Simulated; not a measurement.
# Ti2ZnN: one candidate structure

Aim: relax Ti2ZnN from this start, CaFeO2 type (P4/mmm, No. 123), and see where it ends.

Method: DFT PBE, scalar-relativistic, plane waves, PAW.

**1. The starting structure**

It takes space group P4/mmm (No. 123, tetragonal). The conventional cell has a = 3.842 Å, b = 3.842 Å, c = 3.312 Å, α = 90.00°, β = 90.00°, γ = 90.00°. Around Ti (site symmetry mmm) lie 2 N at 1.92 Å. Around Zn (site symmetry 4/mmm) lie 8 Ti at 2.54 Å. Around N (site symmetry 4/mmm) lie 4 Ti at 1.92 Å.

As a file:

```xyz
4
Lattice="3.8418 0.0000 0.0000 0.0000 3.8418 0.0000 0.0000 0.0000 3.3121" Properties=species:S:1:pos:R:3 pbc="T T T"
Ti    1.9209    0.0000    0.0000
Ti    0.0000    1.9209    0.0000
Zn    1.9209    1.9209    1.6560
N     0.0000    0.0000    0.0000
```

**2. Probe: one point at the start**

input.yaml reads:

```yaml
crystal:
  lattice:
    - [3.8417926222, 0.0, 0.0]
    - [0.0, 3.8417926222, 0.0]
    - [0.0, 0.0, 3.3120883539]
  atoms:
    - { symbol: Ti, position: [0.5, 0.0, 0.0], spin: 1.0 }
    - { symbol: Ti, position: [0.0, 0.5, 0.0], spin: 1.0 }
    - { symbol: Zn, position: [0.5, 0.5, 0.5] }
    - { symbol: "N", position: [0.0, 0.0, 0.0] }
basis:
  ecutwfc: 420
kpoints:
  mp_grid: { grid: [6, 6, 6] }
hamiltonian:
  xc: pbe
scf:
  occupations: { method: gaussian, width: 0.1 }
  lower_state_search: "off"
output:
  forces: true
  stress: true
  eigenvalues: true
  populations: true
magnetization:
  spin_polarized: true
```

Started as:

```
$ dft run input.yaml --threads 1 --pin off --max-ram 2560MiB --backend cpu --events-out ev --progress --plain --runs-dir out
```

Log, cut to the lines that bear on the results:

```text
[...]
SCF converged after 17 iterations
Magnetization: -0.0000 μB (20.5000 up, 20.5000 down)
Absolute magnetization: 0.0000 μB (∫|ρ↑−ρ↓|, with the PAW one-centre terms)
Spin contamination: 0.0000 ħ² per cell (⟨S²⟩ above its minimum at these occupations)
Per-site moments (μB) at R_I (Å): [(-1.8479354397235563e-6, 0.79236972832875), (-1.8479354397294195e-6, 0.79236972832875), (-2.1951488204576968e-7, 1.046183680314004), (2.562129172357644e-6, 0.79236972832875)]
Free energy (F): -8703.229053 eV
[...]
E sigma→0 (E₀):  -8703.223459 eV
Entropy (-TS):   -0.011187 eV (-2.797 meV/atom)
Fermi energy:    14.115728 eV
[...]
--- Forces (eV/Å), atoms counted from 1 ---
  atom   1  Ti    -0.00000000    -0.00000000     0.00000000
  atom   2  Ti     0.00000000     0.00000000     0.00000000
  atom   3  Zn    -0.00000000    -0.00000000     0.00000000
  atom   4  N      0.00000000     0.00000000     0.00000000
[...]
--- Stress (GPa, compression-positive) ---
       46.548821       0.000000       0.000000
        0.000000      46.548821       0.000000
        0.000000       0.000000      21.695705
  P = ⅓ Tr σ = 38.2644 GPa (382.644 kbar)
--- Band table (eV; the first three rows and the last of 80) ---
[... band rows left out ...]
[...]
--- Löwdin populations: 4 sites ---
  site symbol       q [e]    m [muB]
     0     Ti     11.8745    -0.0000
     1     Ti     11.8745    -0.0000
     2     Zn     10.9945    -0.0000
     3      N      5.7273     0.0000
  spilling = 0.012904 (of n_electrons = 41.000000)
```

Run time: 12 s. Hardware: 1 thread of Oxide Virtual Turin-like (Zen 5), shared host; peak memory 0.43 GiB.

Site by site:

| atom | Löwdin electrons |
| --- | --- |
| Ti1 | 11.87 |
| Ti2 | 11.87 |
| Zn3 | 10.99 |
| N4 | 5.73 |

The Löwdin counts miss 0.53 of the 41 electrons, which the atomic orbitals do not span, so they are no charges.

Read-out: pressure 38.3 GPa, largest force 0.00 eV/Å, gap on this mesh none (metal). Stress or forces are large, so a loose relaxation on a coarse mesh comes first.

(Part 1 of 3 ends here.)
